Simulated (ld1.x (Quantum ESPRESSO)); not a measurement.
# A PAW potential for iridium, from input to tests, part 2 of 2

Aim: build the potential from the settings below, then test how well it stands in for the atom: other configurations, scattering, ghost states and the plane-wave cutoff that it needs.

ld1.x (Quantum ESPRESSO) 7.5; PBE, scalar-relativistic. Step numbers count through all parts.

### Step 3. Testing the new file in other configurations

Input file Ir.test.in:

```
 &input
   title='Ir', zed=77., rel=1, dft='PBE', iswitch=2,
   config='[Xe] 4f14 5d7 6s2 6p0'
 /
 &test
   file_pseudo='Ir.UPF', nconf=8,
   configts(1)='5p6 5d7 6s2 6p0',
   configts(2)='5p6 5d7 6s1 6p0',
   configts(3)='5p6 5d7 6s0 6p0',
   configts(4)='5p6 5d6 6s0 6p0',
   configts(5)='5p6 5d7 6s1.5 6p0',
   configts(6)='5p6 5d8 6s1 6p0',
   configts(7)='5p6 5d6 6s2 6p1',
   configts(8)='5p6 5d8 6s0 6p0'
 /
```

Command:

```sh
ld1.x < Ir.test.in > Ir.test.out
```

Ir.test.out, the pseudopotential blocks, each with the warnings that came before it:

```text
     ---------------------- Testing the pseudopotential ----------------------

     Ir
     scalar relativistic calculation

     atomic number is 77.00   valence charge is 15.00
     dft =SLA  PW   PBX  PBC   lsd =0 sic =0 latt =0  beta=0.20 tr2=1.0E-14
     mesh =1277 r(mesh) = 100.10249 xmin = -7.00 dx = 0.01250

     n l     nl             e AE (Ry)        e PS (Ry)    De AE-PS (Ry)
     2 1     5P   1( 6.00)       -4.02024       -4.02024        0.00000
     3 2     5D   1( 7.00)       -0.52531       -0.52531        0.00000
     1 0     6S   1( 2.00)       -0.46532       -0.46532        0.00000
     3 1     6P   1( 0.00)       -0.08937       -0.08937       -0.00000

     eps = 1.3E-16  iter =  4

     Etot =  -35655.108730 Ry,  -17827.554365 Ha, -485112.467649 eV
     Etotps =  -819.510927 Ry,    -409.755463 Ha,  -11150.014177 eV

     Ekin =     284.661507 Ry,     142.330753 Ha,    3873.017105 eV
     Encl =    -540.217581 Ry,    -270.108790 Ha,   -7350.034621 eV
     Ehrt =     128.131429 Ry,      64.065715 Ha,    1743.316903 eV
     Ecxc =    -692.086282 Ry,    -346.043141 Ha,   -9416.313564 eV
     (Ecc =      -1.653711 Ry,      -0.826856 Ha,     -22.499886 eV)

     ---------------------- End of pseudopotential test ----------------------

     ---------------------- Testing the pseudopotential ----------------------

     Ir
     [...]
     n l     nl             e AE (Ry)        e PS (Ry)    De AE-PS (Ry)
     2 1     5P   1( 6.00)       -4.63376       -4.63321       -0.00055
     3 2     5D   1( 7.00)       -1.12623       -1.12605       -0.00018
     1 0     6S   1( 1.00)       -0.99710       -0.99717        0.00006
     3 1     6P   1( 0.00)       -0.52978       -0.52979        0.00001

     eps = 1.8E-15  iter =  9

     Etot =  -35654.382617 Ry,  -17827.191308 Ha, -485102.588376 eV
     Etotps =  -818.784500 Ry,    -409.392250 Ha,  -11140.130641 eV
     dEtot_ae =       0.726113 Ry
     dEtot_ps =       0.726427 Ry,   Delta E=      -0.000313 Ry

     [...]
     ---------------------- End of pseudopotential test ----------------------

     ---------------------- Testing the pseudopotential ----------------------

     Ir
     [...]
     n l     nl             e AE (Ry)        e PS (Ry)    De AE-PS (Ry)
     2 1     5P   1( 6.00)       -5.32303       -5.32199       -0.00103
     3 2     5D   1( 7.00)       -1.79401       -1.79361       -0.00040
     1 0     6S   1( 0.00)       -1.57894       -1.57903        0.00009
     3 1     6P   1( 0.00)       -1.03352       -1.03355        0.00003

     eps = 6.9E-15  iter =  7

     Etot =  -35653.098698 Ry,  -17826.549349 Ha, -485085.119762 eV
     Etotps =  -817.500049 Ry,    -408.750024 Ha,  -11122.654788 eV
     dEtot_ae =       2.010033 Ry
     dEtot_ps =       2.010878 Ry,   Delta E=      -0.000845 Ry

     [...]
     ---------------------- End of pseudopotential test ----------------------

     ---------------------- Testing the pseudopotential ----------------------

     Ir
     [...]
     n l     nl             e AE (Ry)        e PS (Ry)    De AE-PS (Ry)
     2 1     5P   1( 6.00)       -6.32449       -6.32729        0.00280
     3 2     5D   1( 6.00)       -2.71097       -2.71221        0.00124
     1 0     6S   1( 0.00)       -2.30919       -2.30930        0.00011
     3 1     6P   1( 0.00)       -1.66297       -1.66401        0.00104

     eps = 3.2E-15  iter = 20

     Etot =  -35650.853964 Ry,  -17825.426982 Ha, -485054.578605 eV
     Etotps =  -815.254636 Ry,    -407.627318 Ha,  -11092.104398 eV
     dEtot_ae =       4.254766 Ry
     dEtot_ps =       4.256290 Ry,   Delta E=      -0.001524 Ry

     [...]
     ---------------------- End of pseudopotential test ----------------------

     ---------------------- Testing the pseudopotential ----------------------

     Ir
     [...]
     n l     nl             e AE (Ry)        e PS (Ry)    De AE-PS (Ry)
     2 1     5P   1( 6.00)       -4.31639       -4.31611       -0.00028
     3 2     5D   1( 7.00)       -0.81628       -0.81620       -0.00008
     1 0     6S   1( 1.50)       -0.72399       -0.72402        0.00003
     3 1     6P   1( 0.00)       -0.29931       -0.29932        0.00000

     eps = 6.4E-15  iter =  7

     Etot =  -35654.812181 Ry,  -17827.406091 Ha, -485108.432895 eV
     Etotps =  -819.214247 Ry,    -409.607123 Ha,  -11145.977644 eV
     dEtot_ae =       0.296549 Ry
     dEtot_ps =       0.296680 Ry,   Delta E=      -0.000131 Ry

     [...]
     ---------------------- End of pseudopotential test ----------------------

     BEWARE! Errors in PS-KS equations
     Warning: n=1, l=0 expected 0 nodes, found 1
     Warning: n=2, l=1 expected 0 nodes, found 1
     Warning: n=3, l=1 expected 1 nodes, found 3
     ---------------------- Testing the pseudopotential ----------------------

     Ir
     [...]
     n l     nl             e AE (Ry)        e PS (Ry)    De AE-PS (Ry)
     2 1     5P   1( 6.00)       -3.84418       -3.84418        0.00000
     3 2     5D   1( 8.00)       -0.39811       -0.03845       -0.35966  !
     1 0     6S   1( 1.00)       -0.40788       -0.12236       -0.28551  !
     3 1     6P   1( 0.00)       -0.06712       -0.06712        0.00000

     eps = 1.1E-27  iter =  7

     Etot =  -35655.133255 Ry,  -17827.566627 Ha, -485112.801320 eV
     Etotps =  -689.632375 Ry,    -344.816188 Ha,   -9382.926465 eV
     dEtot_ae =      -0.024524 Ry
     dEtot_ps =     129.878551 Ry,   Delta E=    -129.903076 Ry

     [...]
     ---------------------- End of pseudopotential test ----------------------

     ---------------------- Testing the pseudopotential ----------------------

     Ir
     [...]
     n l     nl             e AE (Ry)        e PS (Ry)    De AE-PS (Ry)
     2 1     5P   1( 6.00)       -4.35307       -4.35460        0.00153
     3 2     5D   1( 6.00)       -0.79436       -0.79486        0.00050
     1 0     6S   1( 2.00)       -0.61801       -0.61776       -0.00024
     3 1     6P   1( 1.00)       -0.17687       -0.17694        0.00007

     eps = 6.5E-15  iter = 14

     Etot =  -35654.582496 Ry,  -17827.291248 Ha, -485105.307865 eV
     Etotps =  -818.984604 Ry,    -409.492302 Ha,  -11142.853192 eV
     dEtot_ae =       0.526234 Ry
     dEtot_ps =       0.526323 Ry,   Delta E=      -0.000088 Ry

     [...]
     ---------------------- End of pseudopotential test ----------------------

     ---------------------- Testing the pseudopotential ----------------------

     Ir
     [...]
     n l     nl             e AE (Ry)        e PS (Ry)    De AE-PS (Ry)
     2 1     5P   1( 6.00)       -4.43209       -4.42977       -0.00232
     3 2     5D   1( 8.00)       -0.97584       -0.97529       -0.00055
     1 0     6S   1( 0.00)       -0.92093       -0.92093        0.00000
     3 1     6P   1( 0.00)       -0.48434       -0.48441        0.00008

     eps = 7.6E-16  iter =  9

     Etot =  -35654.474234 Ry,  -17827.237117 Ha, -485103.834890 eV
     Etotps =  -818.875165 Ry,    -409.437582 Ha,  -11141.364198 eV
     dEtot_ae =       0.634496 Ry
     dEtot_ps =       0.635762 Ry,   Delta E=      -0.001266 Ry

     [...]
     ---------------------- End of pseudopotential test ----------------------
```

1 test gave no usable energy difference (5p6 5d8 6s1 6p0).

The tests as a table, with energies relative to 5p6 5d7 6s2 6p0.

```tsv
valence configuration	charge	ΔE all-electron (eV)	error AE − PS (meV)
5p6 5d7 6s1 6p0	+1	9.879	-4.3
5p6 5d7 6s0 6p0	+2	27.348	-11
5p6 5d6 6s0 6p0	+3	57.889	-21
5p6 5d7 6s1.5 6p0	+0.5	4.035	-1.8
5p6 5d6 6s2 6p1	0	7.160	-1.2
5p6 5d8 6s0 6p0	+1	8.633	-17
```

### Step 4. Scattering by logarithmic derivatives

Taken from the files of the generation run. The phase is arctan(r·u′/u) with u = r·R, unwrapped, with energies in Ry. A pole is an energy at which the radial function vanishes at the test radius. The pseudo phase is shifted by a multiple of π to meet the all-electron one at the reference energy. Levels narrower than the energy grid can be missing from the poles. The last column is the largest difference on the grid between −1 and +1 Ry.

| channel | radius (bohr) | reference (Ry) | poles AE | poles PS | window around the reference with phases within 0.05 rad (Ry) | largest difference near zero (rad) |
| --- | --- | --- | --- | --- | --- | --- |
| s | 2.40 | -0.47 | 2.69 | -1.60, 2.69 | above -1.6 | 0.000 |
| p | 2.40 | -0.09 | -3.92, 4.73 | -3.92, 4.44 | the whole range | 0.004 |
| d | 2.40 | -0.53 | 0.11 | 0.11 | the whole range | 0.000 |

Phases (rad) along the scan:

| E (Ry) | p AE | p PS | d AE | d PS |
| --- | --- | --- | --- | --- |
| -6.00 | 1.377 | 1.376 | 1.397 | 1.397 |
| -5.48 | 1.360 | 1.360 | 1.388 | 1.388 |
| -4.96 | 1.332 | 1.332 | 1.378 | 1.378 |
| -4.44 | 1.245 | 1.245 | 1.365 | 1.365 |
| -3.92 | -1.570 | -1.570 | 1.350 | 1.350 |
| -3.40 | -1.744 | -1.744 | 1.330 | 1.330 |
| -2.88 | -1.789 | -1.789 | 1.303 | 1.303 |
| -2.36 | -1.825 | -1.825 | 1.262 | 1.262 |
| -1.84 | -1.865 | -1.866 | 1.190 | 1.189 |
| -1.32 | -1.919 | -1.919 | 1.011 | 1.010 |
| -0.80 | -1.998 | -1.998 | 0.015 | 0.015 |
| -0.28 | -2.131 | -2.131 | -1.370 | -1.370 |
| 0.24 | -2.401 | -2.401 | -1.609 | -1.609 |
| 0.76 | -3.013 | -3.018 | -1.714 | -1.714 |
| 1.28 | -3.825 | -3.835 | -1.794 | -1.795 |
| 1.80 | -4.249 | -4.259 | -1.884 | -1.885 |
| 2.32 | -4.440 | -4.450 | -2.016 | -2.018 |
| 2.84 | -4.544 | -4.554 | -2.267 | -2.273 |
| 3.36 | -4.610 | -4.621 | -2.861 | -2.879 |
| 3.88 | -4.657 | -4.670 | -3.752 | -3.771 |
| 4.40 | -4.693 | -4.709 | -4.213 | -4.223 |
| 4.92 | -4.723 | -4.744 | -4.411 | -4.417 |

### Step 5. Plane-wave convergence, by spherical Bessel functions

This step uses the generator's waves and projectors in a separate script. Basis: spherical Bessel functions vanishing at 20 bohr, q² up to the cutoff; potential fixed at the reference.

All-electron valence levels (Ry): 6s -0.4653, 5p -4.0202, 6p -0.0894, 5d -0.5253. The lowest levels of each channel (Ry) by cutoff; the last column sums, over occupied levels, occupation times the distance from the level at 400 Ry. A positive value at high cutoff is not a bound level.

| cutoff (Ry) | s #1 | s #2 | p #1 | p #2 | d #1 | f #1 | Σ f·Δε (mRy) |
| --- | --- | --- | --- | --- | --- | --- | --- |
| 8 | -0.5312 | -0.4605 | -3.7916 | -0.0381 | -0.1648 | 0.1137 | 3906.1 |
| 12 | -1.2963 | -0.4650 | -3.9739 | -0.0487 | -0.4195 | 0.1137 | 1020.7 |
| 18 | -1.5385 | -0.4654 | -4.0171 | -0.0590 | -0.5203 | 0.1137 | 55.3 |
| 25 | -1.5527 | -0.4654 | -4.0196 | -0.0777 | -0.5249 | 0.1137 | 7.3 |
| 30 | -1.5530 | -0.4654 | -4.0199 | -0.0872 | -0.5250 | 0.1137 | 4.9 |
| 40 | -1.5545 | -0.4655 | -4.0202 | -0.0889 | -0.5254 | 0.1137 | 0.8 |
| 50 | -1.5546 | -0.4655 | -4.0202 | -0.0893 | -0.5254 | 0.1137 | 0.5 |
| 400 | -1.5546 | -0.4655 | -4.0203 | -0.0894 | -0.5254 | 0.1137 | 0.0 |

The sum stays within 10 mRy from 25 Ry and within 1 mRy from 40 Ry. The sum leaves out empty levels, which can need more. Ghost test: ghost state, bound below the all-electron valence or empty levels of the same l: s at -21.2 eV.

### Step 6. Outcome

The summary covers parts 1 to 2.

| quantity | value |
| --- | --- |
| cutoffs for 10 and 1 mRy, occupied levels | 25 Ry and 40 Ry |
| bound ghosts | s at -21.15 eV |
| largest test error (AE − PS) | -21 meV, for 5p6 5d6 6s0 6p0 (1 test unsolved) |
| largest phase difference near zero energy, channels read | 0.004 rad |
| lowest eigenvalue of the overlap (Bessel basis) | 0.084 (p) |

**Reading.** It has a bound ghost (s), a state that the atom doesn't have, and that rules the file out. By total energies transferability is good where solved: the largest error is 21 meV on 57.9 eV, for 5p6 5d6 6s0 6p0. Atomic tests can pass in spite of a ghost, since they solve only for the levels asked. Of the tests 1 gave no usable energy difference, which is a warning in itself. The potential is soft on the atom at that tolerance: the looser tolerance needs 25 Ry. That counts occupied waves only; other projectors can need more. Near zero energy the phases of the channels with partial waves agree within 0.004 rad. The pseudo curves have a pole with no partner nearby in the atom's: s at -1.60 Ry. All of this concerns the isolated atom, not yet a solid.

Timing: the run behind this took 2.6 s (wall time) on one thread of Arm Neoverse V1. The machine was shared with other jobs, which can slow a run.
